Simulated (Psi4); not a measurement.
# C2H3BF (SMILES C=[C]BF) at U-revPBE/def2-SVPD

What is the vertical electron affinity of C2H3BF at U-revPBE/def2-SVPD? 

The results are computed with Psi4 1.11.

### 1 The system as given

C2H3BF: 7 atoms, total charge 0, spin state doublet. As SMILES, `C=[C]BF`. Geometry: relaxed at GFN2-xTB.

Bond lengths: C1–C2 1.284 Å, C2–B3 1.482 Å, B3–F4 1.336 Å, C1–H5 1.085 Å, C1–H6 1.085 Å, B3–H7 1.175 Å. Angles: C1–C2–B3 178.7°, C2–B3–F4 119.5°, C2–C1–H5 123.1°, C2–C1–H6 123.2°, C2–B3–H7 123.2°, F4–B3–H7 117.2°, H5–C1–H6 113.7°.

### 2 The energy at U-revPBE/def2-SVPD

Input file calc.in:

```
memory 1600 mb

molecule {
  0 2
  C     -0.739240     1.166810     0.113650
  C     -0.055700     0.085330     0.002100
  B      0.727900    -1.161970    -0.160850
  F      1.279660    -1.738220     0.911270
  H     -0.299040     2.156100     0.042360
  H     -1.809590     1.177770     0.290350
  H      0.896010    -1.685820    -1.198900
  symmetry c1
}

set reference uks
set puream true
set e_convergence 1e-09
set d_convergence 1e-08
set scf_type pk
set dft_radial_points 99
set dft_spherical_points 590
set maxiter 200

E, wfn = energy('revpbe/def2-SVPD', return_wfn=True)
```

Launch:

```bash
$ psi4 -n 1 calc.in calc.out
```

calc.out:

```text
[...]
  Running in c1 symmetry.
[...]
  Nuclear repulsion =   88.617305522116666
[...]
  Multiplicity = 2
[...]
  Nalpha       = 15
  Nbeta        = 14
[...]
    Number of basis functions: 107
[...]
   @UKS iter   1:  -202.22073309076504   -3.34292e-01   6.11355e-03 ADIIS/DIIS
[...]
   @UKS iter  14:  -202.46752960409944    4.26326e-13   1.81719e-09 DIIS
[...]
   @S^2 Observed:                7.553982873E-01
[...]
    Orbital Energies [Eh]
    ---------------------
    Alpha Occupied:
       1A    -24.283560     2A     -9.944781     3A     -9.935556
       4A     -6.573341     5A     -1.089483     6A     -0.717595
       7A     -0.553203     8A     -0.477343     9A     -0.429052
      10A     -0.424779    11A     -0.409371    12A     -0.395625
      13A     -0.302942    14A     -0.274004    15A     -0.219130
    Alpha Virtual:
      16A     -0.055274    17A     -0.023875    18A      0.001511
      19A      0.031923    20A      0.070485    21A      0.071848
      22A      0.086084    23A      0.105648    24A      0.124798
      25A      0.125887    26A      0.136243    27A      0.145419
[...]
  @UKS Final Energy:  -202.46752960409944
   => Energetics <=
    Nuclear Repulsion Energy =             88.6173055221166663
    One-Electron Energy =                -451.4065597437843280
    Two-Electron Energy =                 186.6718141672970717
    DFT Exchange-Correlation Energy =     -26.3500895497288568
    Empirical Dispersion Energy =           0.0000000000000000
    VV10 Nonlocal Energy =                  0.0000000000000000
    Total Energy =                       -202.4675296040994397
[...]
 Multipole Moments:
 ------------------------------------------------------------------------------------
     Multipole            Electronic (a.u.)      Nuclear  (a.u.)        Total (a.u.)
 ------------------------------------------------------------------------------------
 L = 1.  Multiply by 2.5417464519 to convert [e a0] to [Debye]
 Dipole X            :          2.8953206           -3.3842497           -0.4889291
 Dipole Y            :         -4.0530096            4.7604221            0.7074125
 Dipole Z            :          1.5956172           -1.7760239           -0.1804067
 Magnitude           :                                                    0.8786528
[...]
```

Run time: 23 s. Hardware: 1 thread of AMD EPYC 9R45 (Zen 5), shared host; peak memory 0.62 GiB.

### 3 The singlet anion, same level

Input file input.dat:

```
memory 1600 mb

molecule system {
  -1 1
  C     -1.39696114     2.20495134     0.21476737
  C     -0.10525775     0.16125033     0.00396842
  B      1.37553165    -2.19580507    -0.30396245
  F      2.41820693    -3.28475974     1.72205073
  H     -0.56510370     4.07443850     0.08004880
  H     -3.41962950     2.22566274     0.54868198
  H      1.69321350    -3.18573810    -2.26559265
  units bohr
  symmetry c1
}

set basis def2-SVPD
set puream true
set e_convergence 1e-09
set d_convergence 1e-08
set scf_type pk
set dft_radial_points 99
set dft_spherical_points 590

result, w = energy("revpbe", return_wfn=True)
oeprop(w, "MULLIKEN_CHARGES", "QUADRUPOLE", "WIBERG_LOWDIN_INDICES")
```

Launch:

```bash
$ psi4 -i input.dat -o output.dat -n 1
```

output.dat:

```text
[...]
  Running in c1 symmetry.
[...]
  Nuclear repulsion =   88.617305534210871
[...]
  Multiplicity = 1
[...]
  Nalpha       = 15
  Nbeta        = 15
[...]
    Number of basis functions: 107
[...]
   @RKS iter   1:  -202.00784108864514   -1.21400e-01   8.42646e-03 ADIIS/DIIS
[...]
   @RKS iter  13:  -202.51674312576409   -2.30216e-12   3.07725e-09 DIIS
[...]
    Orbital Energies [Eh]
    ---------------------
    Doubly Occupied:
       1A    -24.052748     2A     -9.696068     3A     -9.654674
       4A     -6.304912     5A     -0.861675     6A     -0.458288
       7A     -0.292463     8A     -0.246592     9A     -0.186462
      10A     -0.181238    11A     -0.172410    12A     -0.166718
      13A     -0.067938    14A     -0.030773    15A      0.063837
[...]
  @RKS Final Energy:  -202.51674312576409
   => Energetics <=
    Nuclear Repulsion Energy =             88.6173055342108711
    One-Electron Energy =                -458.4597979709939182
    Two-Electron Energy =                 193.9325435091755310
    DFT Exchange-Correlation Energy =     -26.6067941981565532
    Empirical Dispersion Energy =           0.0000000000000000
    VV10 Nonlocal Energy =                  0.0000000000000000
    Total Energy =                       -202.5167431257640942
[...]
 Multipole Moments:
 ------------------------------------------------------------------------------------
     Multipole            Electronic (a.u.)      Nuclear  (a.u.)        Total (a.u.)
 ------------------------------------------------------------------------------------
 L = 1.  Multiply by 2.5417464519 to convert [e a0] to [Debye]
 Dipole X            :          3.5276175           -3.3842497            0.1433679
 Dipole Y            :         -4.8697566            4.7604221           -0.1093345
 Dipole Z            :          2.2120676           -1.7760239            0.4360437
 Magnitude           :                                                    0.4718501
 L = 2.  Multiply by 1.3450342976 to convert [e a0^2] to [Debye ang]
 Quadrupole XX       :       -102.1450872           78.7763899          -23.3686973
 Quadrupole XY       :        110.3596591         -107.1499130            3.2097461
[...]
  Mulliken Charges: (a.u.)
   Center  Symbol    Alpha    Beta     Spin     Total
       1     C     2.93463  2.93463  0.00000  0.13074
       2     C     2.85228  2.85228  0.00000  0.29545
       3     B     2.97590  2.97590  0.00000 -0.95180
       4     F     4.74086  4.74086  0.00000 -0.48173
       5     H     0.57879  0.57879  0.00000 -0.15758
       6     H     0.57961  0.57961  0.00000 -0.15921
       7     H     0.33793  0.33793  0.00000  0.32414
   Total alpha = 15.00000, Total beta = 15.00000, Total charge = -1.00000
  Wiberg Bond Indices using Orthogonal Lowdin Orbitals:
[...]
```

Run time: 14 s. Hardware: 1 thread of AMD EPYC 9R45 (Zen 5), shared host; peak memory 0.61 GiB.

### 4 Summary of results

At U-revPBE/def2-SVPD:

| quantity | value |
| --- | --- |
| doublet C2H3BF: total energy | -202.46753 Eh |
| doublet C2H3BF: dipole moment | 2.23 D |
| doublet C2H3BF: HOMO energy (highest over α and β) | -5.96 eV |
| doublet C2H3BF: LUMO energy (lowest over α and β) | -4.39 eV |
| doublet C2H3BF: ⟨S²⟩ | 0.755 |
| singlet anion: total energy | -202.51674 Eh |
| singlet anion: HOMO energy | 1.74 eV |
| singlet anion: LUMO energy | 4.15 eV |
| singlet anion: HOMO–LUMO gap (to an unbound level, set by the basis) | 2.41 eV |
| vertical electron affinity (to the singlet anion) | 1.339 eV |

What this shows: At fixed nuclei the extra electron is bound by 1.34 eV (31 kcal/mol). The HOMO (singlet anion) lies at positive energy, 1.74 eV, as semi-local functionals often give for anions; only total energies tell whether the electron is bound.
